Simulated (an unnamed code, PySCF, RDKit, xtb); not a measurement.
**CH3BFS: a search for the lowest isomer**

Task: start from the formula CH3BFS (odd number of electrons), draw up candidate structures, narrow them down in stages, and characterise the one that lies lowest at 200 K.

The funnel: GFN2-xTB relaxations, single points with a density functional, relaxations at B3LYP/6-31G*, harmonic vibrations, and a last energy at a higher level. All values are calculated.

3 further runs of the same task are left out: 3 set aside as unsound or not needed.

## Step 1: Possible bonding patterns

All bonding patterns within simple valence rules are listed by program: one Lewis structure each, at most two rings and one unusual centre or charged pair. O–O, O–halogen and N–halogen bonds and N–N–N chains are not drawn. That gives 60 candidates.

c002 [CH]=[SH]BF; c016 F/B=C\[SH2]; c052 FCB[S]; c075 B[C](F)S; c077 [CH2]B(F)S; c078 CB(F)[S]; c093 B[C@H](F)[S]; c108 [BH][S@H](#C)F; c125 F[C]1[BH2-][SH+]1; c132 [CH]=[B-](F)[SH2+]; c173 [BH]/[SH]=C\F; c206 C=B[SH]F; c211 F/[C]=[BH-]/[SH2+]; c219 F[S@@H]1[B]C1; c248 B=C(F)[SH2]; c265 [BH][S@](=C)F; c336 B[S@H](#[C])F; c374 F/C=B/[SH2]; c382 [BH]SCF; c383 [BH3-]/[S+]=[C]/F; c385 B/[C]=[SH]/F; c402 B/[SH]=[C]\F; c409 [BH3-]/[S+]=[C]\F; c418 F[BH2-][CH+][S]; c425 [B]=[SH]CF; c432 [B]=[S@H](=C)F; c442 [CH2]SBF; c491 FBC[S]; c499 F/C=B\[SH2]; c500 F/B=C/[SH2]; c509 B/[SH]=[C]/F; c537 [CH2]BSF; c547 [BH3-][C+](F)[S]; c548 [CH]=[BH-][SH+]F; c554 F[B]CS; c595 B[CH]SF; c604 C[B]SF; c607 CS[B]F; c625 F[CH]BS; c701 F[S@+]1[BH2-][CH]1; and 20 more.

Candidates are built by distance geometry, with a force field where one applies, in up to four conformers (letters a to d). 6 starts with atoms placed at random are added, to find patterns that the rules miss.

## Step 2: First filter: tight binding

All 80 starts are relaxed the same way. One of them, c382a (enumerated, embedded by distance geometry and UFF), in full:

start.xyz reads:

```xyz
7
c382a
C     -0.887377     0.561205     0.026531
B     -1.694692    -1.924691    -0.634013
F      0.361636     0.049724     0.412659
S     -2.208141    -0.559096     0.608820
H     -0.923452    -2.768971    -0.296803
H     -0.918092     0.715840    -1.032408
H     -1.031302     1.508283     0.607979
```

Started as:

```bash
$ xtb start.xyz --gfn 2 --opt --uhf 1
```

Output, shortened:

```text
* xtb version 6.7.1
[...]
          :  # basis functions                  25          :
[...]
          :  # electrons                        23          :
[...]
          :  Hamiltonian                  GFN2-xTB          :
[...]
          :  net charge                          0          :
          :  unpaired electrons                  1          :
[...]
   *** convergence criteria satisfied after 13 iterations ***
[...]
   *** GEOMETRY OPTIMIZATION CONVERGED AFTER 16 ITERATIONS ***
[...]
   *** convergence criteria satisfied after 3 iterations ***
[...]
         ::                     SUMMARY                     ::
         :::::::::::::::::::::::::::::::::::::::::::::::::::::
         :: total energy             -12.798746061692 Eh    ::
         :: gradient norm              0.000621619936 Eh/a0 ::
         :: HOMO-LUMO gap              1.660082923678 eV    ::
         ::.................................................::
         :: SCC energy               -12.880608323055 Eh    ::
         :: -> isotropic ES            0.028922350357 Eh    ::
         :: -> anisotropic ES          0.000742300769 Eh    ::
         :: -> anisotropic XC         -0.000283347803 Eh    ::
         :: -> dispersion             -0.003373429905 Eh    ::
         :: repulsion energy           0.081862261363 Eh    ::
         :: add. restraining           0.000000000000 Eh    ::
         :: total charge               0.000000000000 e     ::
         :::::::::::::::::::::::::::::::::::::::::::::::::::::
[...]
        12        1.0000           -0.3088398              -8.4040 (HOMO)
        13                         -0.2478329              -6.7439 (LUMO)
[...]
     #   Z          covCN         q      C6AA      α(0)
     1   6 C        3.590     0.125    19.145     6.341
     2   5 B        1.847     0.230    37.033    12.818
     3   9 F        0.791    -0.226    11.510     4.008
     4  16 S        1.867    -0.190   149.092    20.551
     5   1 H        0.944    -0.074     4.718     3.396
     6   1 H        0.924     0.064     2.147     2.292
     7   1 H        0.925     0.070     2.083     2.257
[...]
     #   Z sym  total        # sym  WBO       # sym  WBO       # sym  WBO
 ---------------------------------------------------------------------------
     1   6 C    3.881 --     3 F    0.972     7 H    0.971     6 H    0.970
                             4 S    0.862
     2   5 B    2.734 --     4 S    1.638     5 H    0.979
     3   9 F    1.055 --     1 C    0.972
     4  16 S    2.559 --     2 B    1.638     1 C    0.862
     5   1 H    0.994 --     2 B    0.979
     6   1 H    0.996 --     1 C    0.970
     7   1 H    0.995 --     1 C    0.971
 ---------------------------------------------------------------------------
[...]
molecular dipole:
                 x           y           z       tot (Debye)
 q only:       -0.249       0.157      -0.282
   full:       -0.169       0.231      -0.342       1.134
molecular quadrupole (traceless):
[...]
          | TOTAL ENERGY              -12.798746061692 Eh   |
          | GRADIENT NORM               0.000621619936 Eh/α |
          | HOMO-LUMO GAP               1.660082923678 eV   |
           -------------------------------------------------
[...]
```

## Step 3: The minima found

77 of the 80 relaxations converged; 17 ended on a minimum already found. 60 distinct structures remain, the lowest 22 here:

```csv
label,start,SMILES after,spin,energy (kcal/mol),note
c078a,drawn,CB(F)[S],doublet,0.0,
c793a,drawn,FBC[S],doublet,13.2,bonds changed
c491b,drawn,FBC[S],doublet,16.3,
c885a,drawn,FB[CH]S,doublet,18.5,bonds changed
c002a,drawn,FB[CH]S,doublet,19.0,bonds changed
c077a,drawn,[CH2]B(F)S,doublet,19.2,
c442a,drawn,[CH2]SBF,doublet,19.9,
c838b,drawn,FB[CH]S,doublet,21.7,
c960b,drawn,FCB[S],doublet,28.7,bonds changed
c052a,drawn,FCB[S],doublet,30.0,
c607a,drawn,CS[B]F,doublet,31.9,
c418b,drawn,F[BH2-][CH+][S],doublet,37.8,
c418a,drawn,F[BH2-][CH+][S],doublet,38.0,
c625b,drawn,F[CH]BS,doublet,40.8,
c990,random and drawn,F[CH]BS,doublet,41.0,
c093a,drawn,[F][CH]1[BH2][S]1 ‡,doublet,41.8,bonds changed
c933b,drawn,BS[CH]F,doublet,50.2,
c604a,drawn,[CH3][B][S].[F] ‡,doublet,50.4,fell apart
c933a,drawn,BS[CH]F,doublet,51.0,
c743a,drawn,F[B]CS,doublet,51.3,bonds changed
c075b,drawn,B[C](F)S,doublet,51.5,
c075a,drawn,B[C](F)S,doublet,52.0,
```

‡ marks the bonded skeleton alone, with all bonds drawn single: no Lewis structure was assigned that passes a check against the bond lengths.

GFN2-xTB has no spin polarisation, so it can't rank spin states and is rough for open shells.

## Step 4: Second filter: single points

A choice of the minima (the low ones first, few conformers of a pattern, up to a cap) and the lowest that fell apart get a single point at r2SCAN-D4/def2-SVP on the tight-binding geometry, and one at HF/STO-3G for comparison. Within 30 kcal/mol but not screened, among others: c838b. The first, c078a:

input.yaml reads:

```yaml
basis:
  gaussian: {orbitals: def2-SVP}
crystal:
  periodic: [false, false, false]
  atoms:
    - {symbol: C, position_ang: [0.141053, 0.231009, -0.943575]}
    - {symbol: B, position_ang: [1.345204, 0.589733, 0.033908]}
    - {symbol: F, position_ang: [2.573328, 0.661677, -0.456840]}
    - {symbol: S, position_ang: [1.048340, 0.888663, 1.750805]}
    - {symbol: H, position_ang: [-0.605653, 1.022054, -0.959884]}
    - {symbol: H, position_ang: [-0.370624, -0.675084, -0.625916]}
    - {symbol: H, position_ang: [0.507005, 0.082336, -1.956171]}
magnetization: {spin_polarized: true, initial_magnetization: 1}
hamiltonian: {xc: r2scan, dispersion: d4}
scf: {lower_state_search: "off"}
```

Started as:

```bash
$ dft run input.yaml --threads 1 --pin off --max-ram 2610MiB --events-out events.jsonl --progress --plain --runs-dir runs
```

Output, shortened:

```text
Warning: RAYON_NUM_THREADS=1 ignored (pool sized by the plan → 1); use --threads N
Functional definition: r2SCAN
  name "r2SCAN"
[...]
839 factors; their error is unknown
[...]
mean field -15306.19997433 eV, -562.4924741418 hartree, gradient 7.4e-6 eV, S^2 0.755130; 0 other end points of the search recorded, 0 dependent functions left out
reference -15306.19998286 eV, -562.4924744551 hartree; 20, 19 occupied and 55, 56 virtual orbitals, 839 factors
Total energy: -15306.22787378 eV, -562.4934994276 hartree
Checks for a lower state left out: stability, starts, cluster_reference, orbital_swaps, neighbouring_geometries, increment
```

It took 5.1 s on 1 thread of Intel Xeon at 2.50GHz (Skylake/Cascade Lake), shared host.

Relative energies in kcal/mol, each column from its lowest structure that stays in one piece:

```csv
label,SMILES,spin,GFN2-xTB,HF/STO-3G,r2SCAN-D4/def2-SVP
c078a,CB(F)[S],doublet,0.0,0.0,0.0
c077a,[CH2]B(F)S,doublet,19.2,26.8,9.5
c442a,[CH2]SBF,doublet,19.9,34.6,25.0
c885a,FB[CH]S,doublet,18.5,45.8,26.7
c002a,FB[CH]S,doublet,19.0,46.0,27.9
c793a,FBC[S],doublet,13.2,32.9,32.7
c491b,FBC[S],doublet,16.3,31.2,34.5
c052a,FCB[S],doublet,30.0,48.7,53.0
c960b,FCB[S],doublet,28.7,50.3,54.3
c604a,[CH3][B][S].[F] ‡,doublet,50.4,92.2,72.2
```

‡ marks the bonded skeleton alone, with all bonds drawn single: no Lewis structure was assigned that passes a check against the bond lengths.

Measured from c078a, GFN2-xTB misplaces c960b by 26 kcal/mol against r2SCAN-D4/def2-SVP, so minima dropped on its energies alone could hide the lowest isomer.

## Step 5: Relaxing the best candidates

3 candidates are relaxed at B3LYP/6-31G* (chosen among the lowest in one piece). The first, c078a:

Edit input.yaml of step 4 so:

```diff
@@ -1,3 +1 @@
-basis:
-  gaussian: {orbitals: def2-SVP}
 crystal:
@@ -12,4 +10,11 @@
     - {symbol: H, position_ang: [0.507005, 0.082336, -1.956171]}
-magnetization: {spin_polarized: true, initial_magnetization: 1}
-hamiltonian: {xc: r2scan, dispersion: d4}
-scf: {lower_state_search: "off"}
+basis:
+  gaussian:
+    orbitals: 6-31G_st_-spherical.json
+magnetization:
+  spin_polarized: true
+  initial_magnetization: 1
+hamiltonian:
+  xc: {name: B3LYP}
+relax:
+  f_tol: 0.003
```

The basis set 6-31G* is read from a file made from the Basis Set Exchange's data (not shown).

Started as:

```bash
$ dft run input.yaml --threads 1 --pin off --max-ram 2610MiB --events-out events.jsonl --progress --plain --runs-dir runs
```

Output, shortened:

```text
Warning: RAYON_NUM_THREADS=1 ignored (pool sized by the plan → 1); use --threads N
[...]
Functional definition: B3LYP
  name "B3LYP"
[...]
737 factors; integrals over basis functions are off by at most 3.9e-4 eV
[...]
mean field -15315.80677760 eV, -562.8455176501 hartree, gradient 1.8e-5 eV, S^2 0.752821; 2 other end points of the search recorded, 0 dependent functions left out
[...]
reference -15315.80696686 eV, -562.8455246052 hartree; 20, 19 occupied and 46, 47 virtual orbitals, 737 factors
relax step   1: F+E_penalty+E_count = -15315.80677760 eV  Δ(F+E_penalty+E_count) = +0.000e0 eV  max|allowed force component| = 9.641e-1 eV/Å  Δτ_max = 0.0000 Å  (44 SCF iters, accepted)
[...]
relax step   7: F+E_penalty+E_count = -15315.83785641 eV  Δ(F+E_penalty+E_count) = -5.065e-6 eV  max|allowed force component| = 2.716e-3 eV/Å  Δτ_max = 0.0007 Å  (27 SCF iters, accepted)
[...]
mean field -15315.86803438 eV, -562.8477687951 hartree, gradient 9.3e-6 eV, S^2 0.752873; 3 other end points of the search recorded, 0 dependent functions left out
[...]
reference -15315.86822171 eV, -562.8477756797 hartree; 20, 19 occupied and 46, 47 virtual orbitals, 737 factors
Total energy: -15315.86822171 eV, -562.8477756797 hartree
Atom 0 at     0.129088     0.248711    -0.932762 Å, force     0.000177    -0.000112    -0.000038 eV/Å
Atom 1 at     1.327793     0.527845     0.046257 Å, force    -0.000085    -0.000055    -0.000170 eV/Å
Atom 2 at     2.545470     0.053198    -0.233566 Å, force    -0.000034    -0.000129     0.000147 eV/Å
Atom 3 at     1.091449     1.487047     1.558821 Å, force    -0.000017     0.000123    -0.000149 eV/Å
Atom 4 at    -0.827862     0.678796    -0.623587 Å, force    -0.000092    -0.000028     0.000203 eV/Å
Atom 5 at    -0.002828    -0.836294    -1.043956 Å, force     0.000107     0.000070    -0.000124 eV/Å
Atom 6 at     0.375543     0.641085    -1.928880 Å, force    -0.000055     0.000131     0.000131 eV/Å
Dipole moment:    -0.197065    -0.068500    -0.198765 e Å
```

Run time: 3.8 min. Hardware: 1 thread of Intel Xeon at 2.50GHz (Skylake/Cascade Lake), shared host.

Energy change by step (eV): 0.0000, -0.0216, -0.0302, -0.0111, -0.0310, -0.0311, -0.0311, -0.0311, -0.0311, -0.0271, -0.0313, -0.0334, -0.0169, -0.0382, -0.0424, -0.0445, -0.0569, -0.0533, -0.0584, -0.0598, -0.0441, -0.0612, -0.0612, -0.0613, -0.0563, -0.0613.

After the run. Bond lengths: C1–B2 1.573 Å, B2–F3 1.337 Å, B2–S4 1.807 Å, C1–H5 1.094 Å, C1–H6 1.099 Å, C1–H7 1.099 Å. Angles: C1–B2–F3 120.1°, C1–B2–S4 121.0°, F3–B2–S4 118.9°, B2–C1–H5 114.9°, B2–C1–H6 109.3°, B2–C1–H7 109.3°, H5–C1–H6 108.2°, H5–C1–H7 108.2°, H6–C1–H7 106.7°.

## Step 6: After refinement

```csv
label,spin,r2SCAN-D4/def2-SVP (kcal/mol),"B3LYP/6-31G*, relaxed (kcal/mol)",time
c078a,doublet,0.0,0.0,3.8 min
c077a,doublet,9.5,14.0,56 s
c442a,doublet,25.0,26.3,59 s
```

c078a: Bond lengths: C1–B2 1.573 Å, B2–F3 1.337 Å, B2–S4 1.807 Å, C1–H5 1.094 Å, C1–H6 1.099 Å, C1–H7 1.099 Å. Angles: C1–B2–F3 120.1°, C1–B2–S4 121.0°, F3–B2–S4 118.9°, B2–C1–H5 114.9°, B2–C1–H6 109.3°, B2–C1–H7 109.3°, H5–C1–H6 108.2°, H5–C1–H7 108.2°, H6–C1–H7 106.7°.

c077a: Bond lengths: C1–B2 1.528 Å, B2–F3 1.339 Å, B2–S4 1.830 Å, C1–H5 1.087 Å, C1–H6 1.089 Å, S4–H7 1.349 Å. Angles: C1–B2–F3 120.6°, C1–B2–S4 124.2°, F3–B2–S4 115.2°, B2–C1–H5 124.0°, B2–C1–H6 121.1°, B2–S4–H7 97.2°, H5–C1–H6 114.9°.

c442a: Bond lengths: B2–F3 1.330 Å, C1–S4 1.735 Å, B2–S4 1.809 Å, C1–H5 1.082 Å, C1–H6 1.082 Å, B2–H7 1.191 Å. Angles: F3–B2–S4 120.9°, C1–S4–B2 104.3°, F3–B2–H7 120.6°, S4–B2–H7 118.4°, S4–C1–H5 120.9°, S4–C1–H6 117.5°, H5–C1–H6 121.5°.

## Step 7: Are they minima? Harmonic frequencies

The lowest few in one piece go on as finalists. Harmonic vibrations at B3LYP/6-31G* test each finalist and give the zero-point energy and the thermal terms. The first, c078a:

input.yaml reads:

```yaml
crystal:
  periodic: [false, false, false]
  atoms:
    - {symbol: C, position_ang: [0.129088, 0.248711, -0.932762]}
    - {symbol: B, position_ang: [1.327793, 0.527845, 0.046257]}
    - {symbol: F, position_ang: [2.545470, 0.053198, -0.233566]}
    - {symbol: S, position_ang: [1.091449, 1.487047, 1.558821]}
    - {symbol: H, position_ang: [-0.827862, 0.678796, -0.623587]}
    - {symbol: H, position_ang: [-0.002828, -0.836294, -1.043956]}
    - {symbol: H, position_ang: [0.375543, 0.641085, -1.928880]}
basis:
  gaussian:
    orbitals: 6-31G_st_-spherical.json
magnetization:
  spin_polarized: true
  initial_magnetization: 1
hamiltonian:
  xc: {name: B3LYP}
scf:
  lower_state_search: "off"
phonons: {}
```

The basis set 6-31G* is read from a file made from the Basis Set Exchange's data (not shown).

Started as:

```bash
$ dft run input.yaml --threads 1 --pin off --max-ram 2610MiB --events-out events.jsonl --progress --plain --runs-dir runs
```

Output, shortened:

```text
Warning: RAYON_NUM_THREADS=1 ignored (pool sized by the plan → 1); use --threads N
[... 2 set-up lines as earlier in the session ...]
[...]
737 factors; integrals over basis functions are off by at most 4.0e-4 eV
[...]
mean field -15315.86803564 eV, -562.8477688414 hartree, gradient 6.0e-6 eV, S^2 0.752873; 0 other end points of the search recorded, 0 dependent functions left out
[...]
reference -15315.86822149 eV, -562.8477756714 hartree; 20, 19 occupied and 46, 47 virtual orbitals, 737 factors
[...]
737 factors; integrals over basis functions are off by at most 4.0e-4 eV
mean field -15315.86787945 eV, -562.8477631016 hartree, gradient 1.4e-6 eV, S^2 0.752873; 0 other end points of the search recorded, 0 dependent functions left out
[...]
reference -15315.86806529 eV, -562.8477699310 hartree; 20, 19 occupied and 46, 47 virtual orbitals, 737 factors
[...]
737 factors; integrals over basis functions are off by at most 4.0e-4 eV
[...]
Total energy: -15315.86822149 eV, -562.8477756714 hartree
Atom 0 at     0.129088     0.248711    -0.932762 Å, force     0.000190    -0.000074    -0.000040 eV/Å
Atom 1 at     1.327793     0.527845     0.046257 Å, force    -0.000068    -0.000037    -0.000109 eV/Å
Atom 2 at     2.545470     0.053198    -0.233566 Å, force    -0.000015    -0.000133     0.000107 eV/Å
Atom 3 at     1.091449     1.487047     1.558821 Å, force    -0.000040     0.000110    -0.000155 eV/Å
Atom 4 at    -0.827862     0.678796    -0.623587 Å, force    -0.000087    -0.000027     0.000189 eV/Å
Atom 5 at    -0.002828    -0.836294    -1.043956 Å, force     0.000082     0.000055    -0.000125 eV/Å
Atom 6 at     0.375543     0.641085    -1.928880 Å, force    -0.000063     0.000106     0.000133 eV/Å
Dipole moment:    -0.197066    -0.068502    -0.198762 e Å
Vibrations: 103.42 236.32 340.08 438.16 589.33 863.48 872.08 1071.44 1308.17 1371.08 1487.60 1493.99 3036.77 3094.67 3135.26 cm⁻¹, zero-point energy 1.205241 eV
Checks for a lower state left out: stability, starts, cluster_reference, orbital_swaps, neighbouring_geometries, increment
```

It took 3.3 min on 1 thread of Intel Xeon at 2.50GHz (Skylake/Cascade Lake), shared host.

## Step 8: Thermal terms of the finalists

At 200 K and 1 atm, ideal gas, rigid rotor and harmonic oscillator:

```csv
label,SMILES,spin,point group,lowest mode (cm⁻¹),zero-point (kcal/mol),G − E (kcal/mol)
c078a,CB(F)[S],doublet,Cs,103,27.8,16.5
c077a,[CH2]B(F)S,doublet,Cs,278,25.6,14.5
c442a,[CH2]SBF,doublet,Cs,199,25.6,14.4
```

## Step 9: The final energy

Each finalist gets a single point at CCSD(T)/def2-SVP + MP2/def2-TZVPP - MP2/def2-SVP.

c078a, CCSD(T)/def2-SVP:

Edit input.yaml of step 7 so:

```diff
@@ -11,11 +11,5 @@
 basis:
-  gaussian:
-    orbitals: 6-31G_st_-spherical.json
-magnetization:
-  spin_polarized: true
-  initial_magnetization: 1
-hamiltonian:
-  xc: {name: B3LYP}
-scf:
-  lower_state_search: "off"
-phonons: {}
+  gaussian: {orbitals: def2-SVP}
+magnetization: {spin_polarized: true, initial_magnetization: 1}
+correlation: {method: ccsd_t, frozen_orbitals: {B: 1, H: 0, S: 5, F: 1, C: 1}}
+scf: {omitted_lower_state_checks: [cluster_reference]}
```

Started as:

```bash
$ dft run input.yaml --threads 1 --pin off --max-ram 2610MiB --events-out events.jsonl --progress --plain --runs-dir runs
```

Output, shortened:

```text
Warning: RAYON_NUM_THREADS=1 ignored (pool sized by the plan → 1); use --threads N
Functional definition: HF
  name "HF"
[...]
731 factors; integrals over basis functions are off by at most 1.1e-3 eV
[...]
mean field -15268.26018871 eV, -561.0982127366 hartree, gradient 3.1e-6 eV, S^2 0.758781; 4 other end points of the search recorded, 0 dependent functions left out
8 core orbitals not correlated: weight in the atoms' cores, before any rotation towards them, 1.000 or more for the frozen orbitals, at most 0.000 for the correlated occupied ones
reference -15268.26018871 eV, -561.0982127366 hartree; 12, 11 occupied and 55, 56 virtual orbitals, 731 factors
second order -13.89037721 eV of doubles, -0.00000000 eV of singles
cycle   1  -14.52481462 eV  change   -6.3e-1 eV  update   8.9e-2
[...]
cycle  12  -14.96570747 eV  change   -9.4e-6 eV  update   1.6e-5
perturbative correction -0.36975750 eV, -0.0135883374 hartree
Total energy: -15283.59565367 eV, -561.6617806793 hartree
Checks for a lower state left out: cluster_reference
```

It took 26 s on 1 thread of Intel Xeon at 2.50GHz (Skylake/Cascade Lake), shared host.

## Step 10: c078a at MP2/def2-TZVPP

Edit input.yaml of step 9 so:

```diff
@@ -11,5 +11,9 @@
 basis:
-  gaussian: {orbitals: def2-SVP}
-magnetization: {spin_polarized: true, initial_magnetization: 1}
-correlation: {method: ccsd_t, frozen_orbitals: {B: 1, H: 0, S: 5, F: 1, C: 1}}
-scf: {omitted_lower_state_checks: [cluster_reference]}
+  gaussian:
+    orbitals: def2-TZVPP
+magnetization:
+  spin_polarized: true
+  initial_magnetization: 1
+correlation:
+  method: mp2
+  frozen_orbitals: {B: 1, H: 0, S: 5, F: 1, C: 1}
```

Started as:

```bash
$ dft run input.yaml --threads 1 --pin off --max-ram 2610MiB --events-out events.jsonl --progress --plain --runs-dir runs
```

Output, shortened:

```text
Warning: RAYON_NUM_THREADS=1 ignored (pool sized by the plan → 1); use --threads N
[... 2 set-up lines as earlier in the session ...]
[...]
1060 factors; integrals over basis functions are off by at most 1.1e-3 eV
[...]
mean field -15277.27805914 eV, -561.4296133624 hartree, gradient 2.6e-6 eV, S^2 0.763710; 4 other end points of the search recorded, 0 dependent functions left out
8 core orbitals not correlated: weight in the atoms' cores, before any rotation towards them, 1.000 or more for the frozen orbitals, at most 0.000 for the correlated occupied ones
reference -15277.27805914 eV, -561.4296133624 hartree; 12, 11 occupied and 157, 158 virtual orbitals, 1060 factors
second order -17.98056622 eV of doubles, -0.00000000 eV of singles
Total energy: -15295.25862536 eV, -562.0903869833 hartree
```

Run time: 33 s. Hardware: 1 thread of Intel Xeon at 2.50GHz (Skylake/Cascade Lake), shared host.

(Part 1 of 2 ends here.)
